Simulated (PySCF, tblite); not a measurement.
# C₃H₆O₄S: Lewis adducts, NMR shifts, part 3 of 3

tblite 0.8.0 and PySCF 2.14.0. Atoms count from 0. Earlier steps stand in the parts before.

### 17 NMR shifts (C3H6FO4S−, CS(=O)(=O)C[C@@]([O-])(O)F): GIAO PBE0/pcSseg-1

Job settings and geometry (Å):

```
{"job": {"kind": "nmr", "xc": "PBE0", "basis": "pcSseg-1", "pop": false}, "charge": -1, "multiplicity": 1}
C     -0.977639     1.402136     0.683346
S     -1.372538    -0.266087     0.212315
O     -2.452022    -0.217073    -0.796912
O     -1.640804    -1.018162     1.454895
C      0.087782    -0.973122    -0.569595
C      1.393975    -0.146220    -0.450889
O      1.769475     0.240934     0.681384
O      2.347644    -0.870073    -1.204027
H     -0.034678     1.359515     1.247393
H     -0.843474     1.996517    -0.226507
H     -1.835384     1.732972     1.284151
H      0.229916    -1.929667    -0.049668
H     -0.190114    -1.137288    -1.617568
H      3.163584    -0.657668    -0.733801
F      1.068655     1.027797    -1.371246
```

Level: GIAO PBE0/pcSseg-1 NMR shielding, non-relativistic, gas phase.

The program printed:

```text
coarse grid: 14032 points
cycle   1  E = -915.5771165312  dE =  1.817e+00  |g| = 1.589e+00  |ddm| = 3.649e+00
cycle   2  E = -914.6086611632  dE =  9.685e-01  |g| = 2.813e+00  |ddm| = 3.629e+00
cycle   3  E = -915.9985763786  dE = -1.390e+00  |g| = 3.461e-01  |ddm| = 2.659e+00
cycle   4  E = -916.0217958514  dE = -2.322e-02  |g| = 1.032e-01  |ddm| = 3.522e-01
cycle   5  E = -916.0232972710  dE = -1.501e-03  |g| = 3.816e-02  |ddm| = 7.848e-02
cycle   6  E = -916.0235655980  dE = -2.683e-04  |g| = 1.019e-02  |ddm| = 3.585e-02
cycle   7  E = -916.0235825513  dE = -1.695e-05  |g| = 3.785e-03  |ddm| = 1.041e-02
cycle   8  E = -916.0235849908  dE = -2.440e-06  |g| = 9.207e-04  |ddm| = 3.226e-03
final grid: 134040 points
cycle   9  E = -916.1269865552  dE = -3.198e-05  |g| = 1.413e-02  |ddm| = 2.846e-02
cycle  10  E = -916.1269292025  dE =  5.735e-05  |g| = 2.238e-02  |ddm| = 2.587e-02
cycle  11  E = -916.1270225257  dE = -9.332e-05  |g| = 2.501e-03  |ddm| = 1.722e-02
cycle  12  E = -916.1270236578  dE = -1.132e-06  |g| = 3.584e-04  |ddm| = 2.023e-03
cycle  13  E = -916.1270236745  dE = -1.670e-08  |g| = 1.882e-04  |ddm| = 3.579e-04
cycle  14  E = -916.1270236804  dE = -5.946e-09  |g| = 6.014e-05  |ddm| = 1.780e-04
cycle  15  E = -916.1270236810  dE = -5.932e-10  |g| = 2.082e-05  |ddm| = 5.927e-05
converged SCF energy = -916.1270236810

GIAO shielding tensors (ppm)
atom      isotropic    diamagn.    paramagn.     s11        s22        s33       span
  0 C      139.878     256.528    -116.650    113.200    126.528    179.906     66.705
  1 S      173.778    1050.738    -876.959     14.559    192.635    314.141    299.582
  2 O      101.179     399.337    -298.158     55.122     67.575    180.841    125.719
  3 O      101.571     400.402    -298.831     67.394     74.530    162.790     95.397
  4 C      108.350     256.461    -148.111     83.257     91.436    150.358     67.101
  5 C       59.668     239.950    -180.282      6.114     65.501    107.389    101.275
  6 O      142.529     405.490    -262.961     81.053    128.070    218.463    137.411
  7 O      155.639     390.975    -235.337     59.606    113.832    293.477    233.871
  8 H       25.737      31.189      -5.452     20.446     26.343     30.420      9.974
  9 H       28.305      31.389      -3.085     24.487     28.283     32.143      7.656
 10 H       29.556      28.889       0.667     27.204     28.018     33.446      6.242
 11 H       28.315      31.833      -3.518     25.317     29.121     30.507      5.190
 12 H       27.751      31.880      -4.129     24.609     28.718     29.927      5.318
 13 H       29.791      31.941      -2.150     25.637     26.571     37.164     11.528
 14 F      192.110     484.424    -292.314     77.591    111.209    387.531    309.940
```

Wall time 24 s (1 thread of Arm Neoverse V1, shared host); peak memory 1.1 GiB.

No reference compound was run at this level, so shieldings alone are listed. Atoms listed in one row are averaged.

| atoms | environment | σ (ppm) |
| --- | --- | --- |
| C5 | carbon bonded to C, F, 2 O | 59.7 |
| C4 | carbon bonded to C, S, 2 H | 108.3 |
| C0 | carbon bonded to S, 3 H | 139.9 |
| H12 | hydrogen on a carbon bonded to C, S | 27.75 |
| H8, H9, H10 | hydrogen on a carbon bonded to S | 27.87 |
| H11 | hydrogen on a carbon bonded to C, S | 28.31 |
| H13 | hydrogen on an oxygen bonded to C | 29.79 |
| S1 | sulfur bonded to 2 C, 2 O | 174 |
| O2 | oxygen bonded to S | 101.2 |
| O3 | oxygen bonded to S | 101.6 |
| O6 | oxygen bonded to C | 142.5 |
| O7 | oxygen bonded to C, H | 155.6 |
| F14 | fluorine bonded to C | 192.1 |

### 18 Spectra of the species

Job settings and geometry (Å):

```
{"job": {"kind": "la", "atoms": [5], "partners": ["H-", "F-"], "geom": {"xc": "PBE0", "basis": "ma-def2-SVP", "d3": "d3bj", "grid": 1}, "level": {"xc": "wB97X", "basis": "ma-def2-SVP", "d3": "d3bj"}, "spectra": true}, "charge": 0, "multiplicity": 1}
C     -1.209804     1.135610     0.962204
S     -1.207351    -0.236129    -0.168992
O     -1.244917     0.284747    -1.535781
O     -2.196094    -1.215546     0.282074
C      0.411436    -1.019400     0.056571
C      1.523606    -0.147778    -0.461762
O      1.836165     0.905232     0.032964
O      2.115824    -0.669247    -1.531263
H     -0.360568     1.790693     0.731805
H     -2.166970     1.647154     0.791116
H     -1.157373     0.750124     1.988123
H      0.538324    -1.215744     1.130414
H      0.324704    -1.967120    -0.491457
H      2.789270    -0.040061    -1.833874
```

The program printed:

```text
nmr CS(=O)(=O)CC(=O)O +0: GIAO PBE0/pcSseg-1 NMR shielding, non-relativistic, gas phase
nmr CS(=O)(=O)C[C@H]([O-])O -1: GIAO PBE0/pcSseg-1 NMR shielding, non-relativistic, gas phase
nmr CS(=O)(=O)C[C@@]([O-])(O)F -1: GIAO PBE0/pcSseg-1 NMR shielding, non-relativistic, gas phase
```

It took 61 s on 1 thread of Arm Neoverse V1, shared host; peak memory 1.1 GiB.

This step only lists the spectra that were run on the species above.

### 19 Single point (C3H6O4S): wB97X-D3(BJ)/MINI

Geometry: PBE0-D3(BJ)/ma-def2-SVP.

The job, as its differences from that of step 18:

```diff
@@ -1,2 +1,2 @@
-{"job": {"kind": "la", "atoms": [5], "partners": ["H-", "F-"], "geom": {"xc": "PBE0", "basis": "ma-def2-SVP", "d3": "d3bj", "grid": 1}, "level": {"xc": "wB97X", "basis": "ma-def2-SVP", "d3": "d3bj"}, "spectra": true}, "charge": 0, "multiplicity": 1}
+{"job": {"kind": "sp", "xc": "wB97X", "basis": "MINI", "d3": "d3bj", "grid": 2}, "charge": 0, "multiplicity": 1}
 C     -1.209804     1.135610     0.962204
```

The program printed:

```text
coarse grid: 12952 points
cycle   1  E = -811.1098748426  dE =  2.851e+00  |g| = 1.134e+00  |ddm| = 5.857e+00
cycle   2  E = -811.0412891004  dE =  6.859e-02  |g| = 1.410e+00  |ddm| = 4.800e+00
cycle   3  E = -811.6105307453  dE = -5.692e-01  |g| = 1.425e-01  |ddm| = 2.767e+00
cycle   4  E = -811.6167559315  dE = -6.225e-03  |g| = 4.020e-02  |ddm| = 2.761e-01
cycle   5  E = -811.6173156067  dE = -5.597e-04  |g| = 1.643e-02  |ddm| = 9.369e-02
cycle   6  E = -811.6174156537  dE = -1.000e-04  |g| = 5.775e-03  |ddm| = 3.639e-02
cycle   7  E = -811.6174297224  dE = -1.407e-05  |g| = 1.346e-03  |ddm| = 1.431e-02
cycle   8  E = -811.6174309720  dE = -1.250e-06  |g| = 6.208e-04  |ddm| = 5.131e-03
final grid: 122440 points
cycle   9  E = -811.6451999109  dE = -9.059e-06  |g| = 2.208e-03  |ddm| = 1.317e-02
cycle  10  E = -811.6452004952  dE = -5.843e-07  |g| = 2.020e-03  |ddm| = 6.486e-03
cycle  11  E = -811.6452016587  dE = -1.164e-06  |g| = 3.365e-04  |ddm| = 3.389e-03
cycle  12  E = -811.6452017021  dE = -4.344e-08  |g| = 1.066e-04  |ddm| = 7.423e-04
cycle  13  E = -811.6452017087  dE = -6.544e-09  |g| = 5.214e-05  |ddm| = 3.953e-04
converged SCF energy = -811.6452017087
```

It took 2.3 s on 1 thread of Arm Neoverse V1, shared host; peak memory 0.43 GiB.

The run ended normally, but its values are not to be used for the molecule: the basis MINI is minimal.

### 20 Single point (C₃H₇O₄S−): wB97X-D3(BJ)/MINI

Geometry: PBE0-D3(BJ)/ma-def2-SVP.

Job settings and geometry (Å):

```
{"job": {"kind": "sp", "xc": "wB97X", "basis": "MINI", "d3": "d3bj", "grid": 2}, "charge": -1, "multiplicity": 1}
C     -0.916491     1.144603     0.987517
S     -1.084076    -0.247600    -0.102405
O     -1.178541     0.273924    -1.483503
O     -2.190714    -1.111296     0.372715
C      0.461337    -1.112959     0.088533
C      1.743448    -0.278536    -0.331235
O      1.826447     0.887445     0.240328
O      1.765296    -0.270266    -1.781830
H      0.134577     1.481458     0.804815
H     -1.691217     1.864992     0.693082
H     -1.059486     0.799494     2.019757
H      0.509685    -1.387517     1.154029
H      0.339461    -2.021082    -0.521636
H      1.067284     0.349768    -2.034875
H      2.586551    -0.996314    -0.103507
```

The program printed:

```text
coarse grid: 13568 points
cycle   1  E = -811.7764538712  dE =  2.427e+00  |g| = 1.098e+00  |ddm| = 5.939e+00
cycle   2  E = -811.8248895090  dE = -4.844e-02  |g| = 1.229e+00  |ddm| = 4.569e+00
cycle   3  E = -812.2547684259  dE = -4.299e-01  |g| = 1.370e-01  |ddm| = 2.486e+00
cycle   4  E = -812.2609537583  dE = -6.185e-03  |g| = 2.563e-02  |ddm| = 2.774e-01
cycle   5  E = -812.2612947111  dE = -3.410e-04  |g| = 7.390e-03  |ddm| = 8.003e-02
cycle   6  E = -812.2613217732  dE = -2.706e-05  |g| = 2.902e-03  |ddm| = 2.168e-02
cycle   7  E = -812.2613260067  dE = -4.234e-06  |g| = 1.151e-03  |ddm| = 8.511e-03
final grid: 127808 points
cycle   8  E = -812.2905397850  dE = -1.292e-05  |g| = 2.085e-03  |ddm| = 1.532e-02
cycle   9  E = -812.2905410261  dE = -1.241e-06  |g| = 1.498e-03  |ddm| = 6.678e-03
cycle  10  E = -812.2905417606  dE = -7.346e-07  |g| = 3.743e-04  |ddm| = 3.293e-03
cycle  11  E = -812.2905418268  dE = -6.620e-08  |g| = 1.427e-04  |ddm| = 1.073e-03
cycle  12  E = -812.2905418394  dE = -1.260e-08  |g| = 4.945e-05  |ddm| = 5.777e-04
cycle  13  E = -812.2905418404  dE = -1.002e-09  |g| = 1.249e-05  |ddm| = 1.341e-04
converged SCF energy = -812.2905418404
```

It took 2.6 s on 1 thread of Arm Neoverse V1, shared host; peak memory 0.44 GiB.

A normal end doesn't make this result sound: the basis MINI is minimal.

### 21 Single point (H−): wB97X-D3(BJ)/MINI

Geometry: atom.

Job settings and geometry (Å):

```
{"job": {"kind": "sp", "xc": "wB97X", "basis": "MINI", "d3": "d3bj", "grid": 2}, "charge": -1, "multiplicity": 1}
H      0.000000     0.000000     0.000000
```

The program printed:

```text
coarse grid: 624 points
cycle   1  E = -0.4137881456  dE = -2.678e-02  |g| = 0.000e+00  |ddm| = 1.007e+00
cycle   2  E = -0.4137881456  dE =  0.000e+00  |g| = 0.000e+00  |ddm| = 0.000e+00
final grid: 5376 points
cycle   3  E = -0.4136219353  dE =  0.000e+00  |g| = 0.000e+00  |ddm| = 0.000e+00
converged SCF energy = -0.4136219353
```

It took 0.03 s on 1 thread of Arm Neoverse V1, shared host.

It converged, yet the result is unsound: the basis MINI is minimal.

### 22 Single point (C₃H₆FO₄S−, CS(=O)(=O)C[C@@]([O-])(O)F): wB97X-D3(BJ)/MINI

Geometry: PBE0-D3(BJ)/ma-def2-SVP.

Job settings and geometry (Å):

```
{"job": {"kind": "sp", "xc": "wB97X", "basis": "MINI", "d3": "d3bj", "grid": 2}, "charge": -1, "multiplicity": 1}
C     -0.977639     1.402136     0.683346
S     -1.372538    -0.266087     0.212315
O     -2.452022    -0.217073    -0.796912
O     -1.640804    -1.018162     1.454895
C      0.087782    -0.973122    -0.569595
C      1.393975    -0.146220    -0.450889
O      1.769475     0.240934     0.681384
O      2.347644    -0.870073    -1.204027
H     -0.034678     1.359515     1.247393
H     -0.843474     1.996517    -0.226507
H     -1.835384     1.732972     1.284151
H      0.229916    -1.929667    -0.049668
H     -0.190114    -1.137288    -1.617568
H      3.163584    -0.657668    -0.733801
F      1.068655     1.027797    -1.371246
```

The program printed:

```text
coarse grid: 14032 points
cycle   1  E = -910.3416895535  dE =  2.579e+00  |g| = 1.158e+00  |ddm| = 5.961e+00
cycle   2  E = -910.4061989191  dE = -6.451e-02  |g| = 1.264e+00  |ddm| = 4.562e+00
cycle   3  E = -910.8593726942  dE = -4.532e-01  |g| = 1.592e-01  |ddm| = 2.559e+00
cycle   4  E = -910.8676636874  dE = -8.291e-03  |g| = 2.901e-02  |ddm| = 3.217e-01
cycle   5  E = -910.8680515945  dE = -3.879e-04  |g| = 1.050e-02  |ddm| = 8.235e-02
cycle   6  E = -910.8680944605  dE = -4.287e-05  |g| = 4.837e-03  |ddm| = 2.902e-02
cycle   7  E = -910.8681046249  dE = -1.016e-05  |g| = 1.275e-03  |ddm| = 1.223e-02
cycle   8  E = -910.8681055674  dE = -9.425e-07  |g| = 4.904e-04  |ddm| = 4.231e-03
final grid: 134040 points
cycle   9  E = -910.9203804897  dE = -1.248e-05  |g| = 2.193e-03  |ddm| = 1.473e-02
cycle  10  E = -910.9203817822  dE = -1.292e-06  |g| = 1.496e-03  |ddm| = 6.555e-03
cycle  11  E = -910.9203824752  dE = -6.930e-07  |g| = 3.364e-04  |ddm| = 3.051e-03
cycle  12  E = -910.9203825246  dE = -4.939e-08  |g| = 1.159e-04  |ddm| = 8.811e-04
cycle  13  E = -910.9203825343  dE = -9.762e-09  |g| = 4.202e-05  |ddm| = 5.069e-04
converged SCF energy = -910.9203825343
```

It took 2.9 s on 1 thread of Arm Neoverse V1, shared host; peak memory 0.47 GiB.

It converged, yet the result is unsound: the basis MINI is minimal.

### 23 Single point (F−): wB97X-D3(BJ)/MINI

Geometry: atom.

Job settings and geometry (Å):

```
{"job": {"kind": "sp", "xc": "wB97X", "basis": "MINI", "d3": "d3bj", "grid": 2}, "charge": -1, "multiplicity": 1}
F      0.000000     0.000000     0.000000
```

The program printed:

```text
coarse grid: 1088 points
cycle   1  E = -98.9944267736  dE = -1.798e-01  |g| = 0.000e+00  |ddm| = 6.142e-01
cycle   2  E = -98.9944267736  dE =  0.000e+00  |g| = 0.000e+00  |ddm| = 1.332e-15
final grid: 11608 points
cycle   3  E = -99.0171204584  dE = -4.263e-14  |g| = 0.000e+00  |ddm| = 2.548e-15
converged SCF energy = -99.0171204584
```

Wall time 0.05 s (1 thread of Arm Neoverse V1, shared host).

The run ended normally, but its values are not to be used for the molecule: the basis MINI is minimal.

### 24 Lewis adducts: wB97X-D3(BJ)/MINI

This step combines the energies above: geometries from PBE0-D3(BJ)/ma-def2-SVP, zero-point and thermal terms from GFN2-xTB.

Job settings and geometry (Å):

```
{"job": {"kind": "la", "atoms": [5], "partners": ["H-", "F-"], "geom": {"xc": "PBE0", "basis": "ma-def2-SVP", "d3": "d3bj", "grid": 1}, "level": {"xc": "wB97X", "basis": "MINI", "d3": "d3bj"}}, "charge": 0, "multiplicity": 1}
C     -1.209804     1.135610     0.962204
S     -1.207351    -0.236129    -0.168992
O     -1.244917     0.284747    -1.535781
O     -2.196094    -1.215546     0.282074
C      0.411436    -1.019400     0.056571
C      1.523606    -0.147778    -0.461762
O      1.836165     0.905232     0.032964
O      2.115824    -0.669247    -1.531263
H     -0.360568     1.790693     0.731805
H     -2.166970     1.647154     0.791116
H     -1.157373     0.750124     1.988123
H      0.538324    -1.215744     1.130414
H      0.324704    -1.967120    -0.491457
H      2.789270    -0.040061    -1.833874
```

Output (the driver's rows laid out field by field):

```text
Lewis adducts, wB97X-D3(BJ)/MINI // PBE0-D3(BJ)/ma-def2-SVP

row 1
  formula                 C3H7O4S
  charge                  -1
  multiplicity            1
  smiles                  CS(=O)(=O)C[C@H]([O-])O
  kept                    yes
  pieces                  1
  point_group             C1
  partner                 H-
  start_atom              5
  bound_to                5 C 1.13
  nearest                 5 C 1.13
  parent_bonds_kept       yes
  electronic              608.38
  enthalpy                593.34
  free_energy             558.58

row 2
  formula                 C3H6FO4S
  charge                  -1
  multiplicity            1
  smiles                  CS(=O)(=O)C[C@@]([O-])(O)F
  kept                    yes
  pieces                  1
  point_group             C1
  partner                 F-
  start_atom              5
  bound_to                5 C 1.527
  nearest                 5 C 1.527
  parent_bonds_kept       yes
  faults                  thermal_terms_from_another_structure
  electronic              677.54
  enthalpy                678.07
  free_energy             640.64
```

It took 8 s on 1 thread of Arm Neoverse V1, shared host.

**Diagnosis.** The input is at fault (the basis is minimal or nearly so), so its values are no properties of the molecule.

### 25 Summary of results

What follows sums up all 3 parts.

```
                                                                    quantity                                                                                      value
                                   strongest single infrared mode (GFN2-xTB)                                                                      1278 cm⁻¹, 677 km/mol
                                                zero-point energy (GFN2-xTB)                                                                              60.3 kcal/mol
                                                                 point group                                                                                         C1
                                        rotational constants (main isotopes)                                                                       3.18, 1.25, 1.13 GHz
                       binding enthalpy (−ΔH), H- (wB97X-D3(BJ)/ma-def2-SVP)                                                                               235.4 kJ/mol
                       binding enthalpy (−ΔH), F- (wB97X-D3(BJ)/ma-def2-SVP)                                                                               168.7 kJ/mol
shieldings of C, H, S, O (PBE0/pcSseg-1, a mean where the table joins atoms)  C5 15.3, C4 122.7, C0 140.3, H13 25.2, H11 27.7, H8 28.3, S1 191.9, O6 -99.5 ppm and more
                                                                        runs                                                         0 failed, 6 ended on unsound input
```

In words: All 36 modes are real, so the xTB geometry is a minimum. The strongest single mode, at 1278 cm⁻¹, is carried by S1, O2, C5, O3. Unscaled tight-binding wavenumbers are off by several per cent, some by more. Its intensities can rank the bands wrongly. Over 6 steps the energy fell by 0.185 eV; of the close pairs, S1–C4 changed most, 1.848 to 1.812 Å (PBE0/ma-def2-SVP). No frequency check was run at this level, so the end point may be a saddle. At wB97X-D3(BJ)/ma-def2-SVP the binding enthalpy (−ΔH) runs from 168.7 kJ/mol (F-) to 235.4 kJ/mol (H-). The driver flags rows whose values are rough: thermal terms taken from another structure (F-). At PBE0/pcSseg-1: The widest tensor belongs to O6: span 616 ppm, with a paramagnetic part of -504 ppm.

